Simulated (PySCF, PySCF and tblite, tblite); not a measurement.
# C₄H₈OS₂: a path driven as pyramidal inversion, and NMR exchange

Aim: the barrier and rate of pyramidal inversion in C₄H₈OS₂ (`C=CSC[S@@](C)=O`), and what it does to NMR lines.

Computed with tblite 0.8.0 (tight binding) and PySCF 2.14.0 (DFT, with response routines of our own); each step states its level. Atoms count from 0 throughout.

## 1. The molecule as given

15 atoms, charge 0, multiplicity 1; geometry from: force field or distance geometry start.

Bonds of the start (Å): C0–C1 1.34, C0–H7 1.08, C0–H8 1.08, C1–H9 1.10, C1–S2 1.71, C3–H10 1.11, C3–H11 1.09, C3–S4 1.82, C5–H12 1.09, C5–H13 1.10, C5–H14 1.08, S2–C3 1.81, S4–C5 1.81, S4–O6 1.49.

## 2. GFN2-xTB relaxation, start minimum

What the job is given:

```
{"job": {"xc": "GFN2-xTB", "basis": "xTB", "kind": "relax"}, "charge": 0, "multiplicity": 1}
C      3.025200    -0.479100    -1.560000
C      2.131200    -0.062700    -0.650200
S      0.481700     0.168800    -1.041800
C     -0.196800     0.666400     0.561500
S     -1.975500     1.047500     0.522900
C     -2.568300    -0.659500     0.402300
O     -2.363500     1.569500     1.866500
H      2.736200    -0.669200    -2.583600
H      4.064900    -0.625400    -1.296900
H      2.468300     0.119000     0.380400
H     -0.029300    -0.127000     1.312400
H      0.309400     1.565100     0.905400
H     -3.660000    -0.648000     0.465500
H     -2.167200    -1.246100     1.236600
H     -2.260800    -1.093300    -0.542800
```

Launch:

```sh
> OMP_NUM_THREADS=1 python ens_run.py task.json out
```

One launch serves the whole session.

The program printed:

```text
step      E/eV     max force
  0    -629.15848    2.032
  1    -629.27979    1.006
  2    -629.30115    0.599
  3    -629.30991    0.323
  4    -629.31470    0.210
  5    -629.31748    0.177
  6    -629.31966    0.125
  7    -629.32112    0.092
  8    -629.32218    0.078
  9    -629.32293    0.075
 10    -629.32353    0.060
 11    -629.32397    0.056
 12    -629.32438    0.064
 13    -629.32490    0.071
 14    -629.32558    0.085
 15    -629.32631    0.071
 16    -629.32696    0.074
 17    -629.32756    0.074
 18    -629.32825    0.085
 19    -629.32898    0.101
 20    -629.32953    0.078
 21    -629.32990    0.041
 22    -629.33023    0.052
 23    -629.33061    0.053
 24    -629.33100    0.061
 25    -629.33131    0.042
 26    -629.33153    0.042
 27    -629.33177    0.045
 28    -629.33208    0.067
 29    -629.33241    0.067
 30    -629.33264    0.040
 31    -629.33279    0.031
 32    -629.33294    0.038
 33    -629.33315    0.058
 34    -629.33340    0.058
 35    -629.33360    0.034
 36    -629.33373    0.026
 37    -629.33383    0.023
 38    -629.33393    0.027
 39    -629.33402    0.021
 40    -629.33410    0.025
 41    -629.33417    0.026
 42    -629.33427    0.032
 43    -629.33442    0.035
 44    -629.33458    0.034
 45    -629.33469    0.021
 46    -629.33473    0.017
 47    -629.33476    0.013
 48    -629.33479    0.012
 49    -629.33481    0.012
 50    -629.33484    0.011
 51    -629.33486    0.011
 52    -629.33488    0.011
 53    -629.33490    0.011
 54    -629.33492    0.011
 55    -629.33494    0.013
 56    -629.33497    0.013
 57    -629.33499    0.015
 58    -629.33502    0.016
 59    -629.33506    0.022
 60    -629.33512    0.024
 61    -629.33519    0.020
 62    -629.33526    0.019
 63    -629.33532    0.021
 64    -629.33540    0.032
 65    -629.33549    0.031
 66    -629.33555    0.020
 67    -629.33560    0.019
 68    -629.33563    0.017
 69    -629.33567    0.019
 70    -629.33571    0.017
 71    -629.33574    0.012
 72    -629.33577    0.015
 73    -629.33580    0.021
 74    -629.33584    0.025
 75    -629.33589    0.021
 76    -629.33592    0.013
 77    -629.33594    0.011
 78    -629.33597    0.016
 79    -629.33601    0.022
 80    -629.33607    0.025
 81    -629.33617    0.027
 82    -629.33633    0.036
 83    -629.33657    0.042
 84    -629.33691    0.074
 85    -629.33747    0.064
 86    -629.33721    0.174
 87    -629.33837    0.046
 88    -629.33873    0.046
 89    -629.33409    0.352
 90    -629.33928    0.046
 91    -629.33956    0.033
 92    -629.33932    0.155
 93    -629.34002    0.023
 94    -629.34016    0.027
 95    -629.34030    0.067
 96    -629.34041    0.047
 97    -629.34072    0.021
 98    -629.34097    0.026
 99    -629.34114    0.055
100    -629.34136    0.040
101    -629.34174    0.038
102    -629.34222    0.096
103    -629.34256    0.037
104    -629.34282    0.035
105    -629.34159    0.246
106    -629.34349    0.030
107    -629.34380    0.044
108    -629.34263    0.272
109    -629.34454    0.043
110    -629.34491    0.055
111    -629.33907    0.432
112    -629.34544    0.041
113    -629.34579    0.041
114    -629.33730    0.508
115    -629.34628    0.030
116    -629.34668    0.031
117    -629.33910    0.483
118    -629.34726    0.028
119    -629.34777    0.036
120    -629.33934    0.517
121    -629.34843    0.042
122    -629.34898    0.056
123    -629.33816    0.574
124    -629.34968    0.063
125    -629.35024    0.076
126    -629.33890    0.595
127    -629.35107    0.083
128    -629.35171    0.095
129    -629.34060    0.602
130    -629.35279    0.099
131    -629.35358    0.107
132    -629.34326    0.603
133    -629.35503    0.103
134    -629.35603    0.112
135    -629.34605    0.582
136    -629.35793    0.109
137    -629.35918    0.109
138    -629.35048    0.610
139    -629.36165    0.097
140    -629.36318    0.104
141    -629.35488    0.542
142    -629.36621    0.122
143    -629.36803    0.102
144    -629.36060    0.536
145    -629.37178    0.091
146    -629.37397    0.090
147    -629.36980    0.496
148    -629.37902    0.077
149    -629.38171    0.087
150    -629.37882    0.472
151    -629.38813    0.087
152    -629.39127    0.088
153    -629.39031    0.509
154    -629.39898    0.083
155    -629.40228    0.080
156    -629.39770    0.490
157    -629.40893    0.108
158    -629.41175    0.096
159    -629.40740    0.510
160    -629.41695    0.091
161    -629.41917    0.096
162    -629.41847    0.339
163    -629.42418    0.092
164    -629.42594    0.082
165    -629.42960    0.161
166    -629.43168    0.082
167    -629.43309    0.078
168    -629.43515    0.088
169    -629.43638    0.095
170    -629.43731    0.078
171    -629.43796    0.065
172    -629.43855    0.056
173    -629.43928    0.050
174    -629.43983    0.047
175    -629.44018    0.048
176    -629.44043    0.049
177    -629.44072    0.055
178    -629.44110    0.074
179    -629.44151    0.069
180    -629.44186    0.048
181    -629.44217    0.053
182    -629.44253    0.067
183    -629.44292    0.086
184    -629.44329    0.073
185    -629.44356    0.035
186    -629.44373    0.039
187    -629.44391    0.042
188    -629.44418    0.060
189    -629.44458    0.073
190    -629.44507    0.065
191    -629.44556    0.050
192    -629.44604    0.055
193    -629.44658    0.068
194    -629.44725    0.082
195    -629.44775    0.087
196    -629.44827    0.069
197    -629.44853    0.042
198    -629.44876    0.031
199    -629.44890    0.029
200    -629.44912    0.038
201    -629.44925    0.032
202    -629.44934    0.019
203    -629.44941    0.021
204    -629.44945    0.017
205    -629.44949    0.013
206    -629.44952    0.018
207    -629.44955    0.014
208    -629.44959    0.014
209    -629.44961    0.013
210    -629.44964    0.013
211    -629.44968    0.014
212    -629.44971    0.013
213    -629.44975    0.014
214    -629.44978    0.015
215    -629.44983    0.023
216    -629.44989    0.027
217    -629.44996    0.025
218    -629.45002    0.022
219    -629.45007    0.024
220    -629.45013    0.028
221    -629.45020    0.031
222    -629.45028    0.021
223    -629.45033    0.018
224    -629.45037    0.015
225    -629.45040    0.018
226    -629.45044    0.018
227    -629.45047    0.018
228    -629.45050    0.020
229    -629.45054    0.019
230    -629.45061    0.029
231    -629.45069    0.032
232    -629.45077    0.021
233    -629.45083    0.016
234    -629.45087    0.015
235    -629.45089    0.019
236    -629.45092    0.014
237    -629.45093    0.008
238    -629.45094    0.009
239    -629.45095    0.009
240    -629.45096    0.006
241    -629.45096    0.004
242    -629.45096    0.004
243    -629.45096    0.004
244    -629.45096    0.004
245    -629.45097    0.003
246    -629.45097    0.003
247    -629.45097    0.005
248    -629.45097    0.005
249    -629.45098    0.006
250    -629.45098    0.006
251    -629.45099    0.007
252    -629.45100    0.009
253    -629.45100    0.009
254    -629.45101    0.007
255    -629.45102    0.007
256    -629.45103    0.009
257    -629.45104    0.010
258    -629.45105    0.009
259    -629.45106    0.007
260    -629.45107    0.008
261    -629.45108    0.007
262    -629.45109    0.009
263    -629.45109    0.007
264    -629.45110    0.002
```

Wall time 1.4 s (1 thread of Arm Neoverse V2, shared host).

Gain 0.293 eV; displacement 1.11 Å root mean square.

## 3. Relaxed scan, inversion

What the job is given:

```
{"job": {"xc": "GFN2-xTB", "basis": "xTB", "coordinate": [["t", [6, 3, 5, 4], 0.3333333333333333], ["t", [3, 5, 6, 4], 0.3333333333333333], ["t", [5, 6, 3, 4], 0.3333333333333333]], "kind": "drive"}, "charge": 0, "multiplicity": 1}
C      2.584134    -0.271475    -1.721643
C      1.790062     0.070167    -0.722236
S      0.991743    -1.097345     0.325505
C      0.032507     0.039048     1.347085
S     -1.212727     0.998429     0.321690
C     -2.318758    -0.444708     0.037364
O     -1.891032     1.856281     1.288930
H      2.787689    -1.301113    -1.957759
H      3.057920     0.475973    -2.332944
H      1.571913     1.095444    -0.467531
H     -0.493616    -0.538365     2.102733
H      0.687286     0.766984     1.823980
H     -3.101390    -0.131059    -0.645567
H     -2.754964    -0.747960     0.982904
H     -1.735180    -1.244544    -0.404424
```

The program printed:

```text
point  coordinate     E/eV
  0     38.200     -629.32384
  1     30.000     -628.93352
  2     20.600     -628.31441
  3      8.600     -627.44204
  4    -11.800     -627.34402
  5    -24.100     -627.63985
  6    -34.000     -627.85970
  7    -45.100     -628.12611
```

It took 2.8 s on 1 thread of Arm Neoverse V2, shared host.

The highest point is number 4, 45.7 kcal/mol above the first.

## 4. Nudged elastic band, leg 1

Changed since step 3:

```diff
@@ -1,2 +1,2 @@
-{"job": {"xc": "GFN2-xTB", "basis": "xTB", "coordinate": [["t", [6, 3, 5, 4], 0.3333333333333333], ["t", [3, 5, 6, 4], 0.3333333333333333], ["t", [5, 6, 3, 4], 0.3333333333333333]], "kind": "drive"}, "charge": 0, "multiplicity": 1}
+{"job": {"xc": "GFN2-xTB", "basis": "xTB", "kind": "neb"}, "charge": 0, "multiplicity": 1}
 C      2.584134    -0.271475    -1.721643
```

The program printed:

```text
image   E - E0 / eV
  0       0.0000
  1       1.1067
  2       2.0623
  3       1.8575
  4       1.6863
  5       1.5515
  6       1.2691
```

It took 5.2 s on 1 thread of Arm Neoverse V2, shared host.

The run did not converge, so its numbers are no properties of the molecule.

## 5. Saddle search, leg 1

What the job is given:

```
{"job": {"xc": "GFN2-xTB", "basis": "xTB", "kind": "saddle"}, "charge": 0, "multiplicity": 1}
C      2.244714    -0.146381    -1.620888
C      1.612784     0.336791    -0.573607
S      0.994306    -0.776057     0.671965
C      1.333305     0.027652     2.086835
S     -1.495078     0.110716     0.596047
C     -2.947238    -0.506378    -0.379028
O     -1.382195     1.571487     0.360683
H      2.455459    -1.195287    -1.701462
H      2.606865     0.466943    -2.421470
H      1.403154     1.378395    -0.381882
H      1.325561    -0.514834     3.003310
H      1.459556     1.091452     2.070140
H     -3.078434     0.175334    -1.213974
H     -3.828920    -0.527312     0.253652
H     -2.703838    -1.492522    -0.750322
```

The program printed:

```text
step      E/eV     max force
  0    -627.34402   0.7501
  1    -627.40533   0.4791
  2    -627.44105   0.3409
  3    -627.46151   0.2175
  4    -627.45991   0.2914
  5    -627.45018   0.4532
  6    -627.45719   0.1614
  7    -627.45705   0.1755
  8    -627.45918   0.2000
  9    -627.47074   0.1617
 10    -627.46657   0.2202
 11    -627.47640   0.1816
 12    -627.47400   0.2487
 13    -627.47842   0.3557
 14    -627.48768   0.4806
 15    -627.50298   0.3563
 16    -627.49506   0.1969
 17    -627.48040   0.2408
 18    -627.46883   0.1866
 19    -627.46145   0.3222
 20    -627.46811   0.1228
 21    -627.46371   0.0784
 22    -627.45540   0.1230
 23    -627.44867   0.1112
 24    -627.44319   0.2509
 25    -627.44889   0.0762
 26    -627.44645   0.0565
 27    -627.44392   0.0986
 28    -627.44422   0.1213
 29    -627.44562   0.2586
 30    -627.44652   0.0915
 31    -627.44800   0.0418
 32    -627.44952   0.0847
 33    -627.44869   0.0177
 34    -627.44955   0.0307
 35    -627.45040   0.0226
 36    -627.45133   0.0221
 37    -627.45242   0.0562
 38    -627.45174   0.0148
 39    -627.45237   0.0208
 40    -627.45294   0.0236
 41    -627.45344   0.0141
 42    -627.45394   0.0327
 43    -627.45371   0.0047
 44    -627.45398   0.0119
 45    -627.45417   0.0157
 46    -627.45431   0.0095
 47    -627.45438   0.0189
 48    -627.45440   0.0010
lowest wavenumbers (cm-1): -144.2 46.0 57.7 98.0 118.0 133.1
```

Run time: 8.7 s. Hardware: 1 thread of Arm Neoverse V2, shared host.

Point group C1; 1 imaginary mode, 144i cm⁻¹, carried by C3, C5, S2, S4. It was not shown to link both ends.

## 6. Saddle search, leg 1

What the job is given:

```
{"job": {"xc": "GFN2-xTB", "basis": "xTB", "kind": "saddle"}, "charge": 0, "multiplicity": 1}
C      2.442714    -0.214372    -1.648508
C      1.749586     0.284022    -0.640069
S      1.059329    -0.728459     0.643867
C      1.145415     0.337874     1.918225
S     -1.642508    -0.467923     0.864232
C     -2.972623    -0.490302    -0.413714
O     -1.356833     0.961118     1.180341
H      2.597944    -1.273058    -1.761225
H      2.888723     0.425854    -2.390222
H      1.588448     1.340321    -0.492372
H      0.875045    -0.040834     2.882358
H      1.324451     1.380619     1.769373
H     -2.893594     0.370771    -1.066137
H     -3.919664    -0.467242     0.120656
H     -2.886433    -1.418389    -0.966806
```

The program printed:

```text
step      E/eV     max force
  0    -627.38880   0.1352
  1    -627.39713   0.1507
  2    -627.39869   0.2229
  3    -627.40257   0.1971
  4    -627.39663   0.2820
  5    -627.40314   0.4722
  6    -627.40684   0.1759
  7    -627.41993   0.0877
  8    -627.43832   0.0885
  9    -627.45377   0.0904
 10    -627.47061   0.1020
 11    -627.48300   0.1132
 12    -627.49644   0.1398
 13    -627.51261   0.1822
 14    -627.52751   0.1532
 15    -627.54964   0.1813
 16    -627.56542   0.1581
 17    -627.59151   0.1330
 18    -627.61358   0.1051
 19    -627.62975   0.1452
 20    -627.64908   0.1920
 21    -627.66603   0.1594
 22    -627.68390   0.1338
 23    -627.69867   0.0826
 24    -627.70838   0.1865
 25    -627.70347   0.0501
 26    -627.70754   0.0287
 27    -627.71307   0.0442
 28    -627.71567   0.0759
 29    -627.71900   0.1615
 30    -627.71738   0.0383
 31    -627.71943   0.0228
 32    -627.72179   0.0585
 33    -627.72044   0.0153
 34    -627.72177   0.0217
 35    -627.72305   0.0251
 36    -627.72428   0.0181
 37    -627.72580   0.0405
 38    -627.72493   0.0134
 39    -627.72573   0.0162
 40    -627.72662   0.0224
 41    -627.72745   0.0167
 42    -627.72853   0.0229
 43    -627.72959   0.0287
 44    -627.73065   0.0354
 45    -627.73165   0.0301
 46    -627.73301   0.0322
 47    -627.73424   0.0510
 48    -627.73566   0.0711
 49    -627.73709   0.0670
 50    -627.73813   0.0892
 51    -627.73880   0.0063
 52    -627.73881   0.0032
lowest wavenumbers (cm-1): -55.8 82.1 91.4 110.7 146.1 171.7
```

It took 8.8 s on 1 thread of Arm Neoverse V2, shared host.

Point group C1; 1 imaginary mode, 56i cm⁻¹, carried by O6, C3, C5. It was not shown to link both ends.

[end of part 1 of 3]
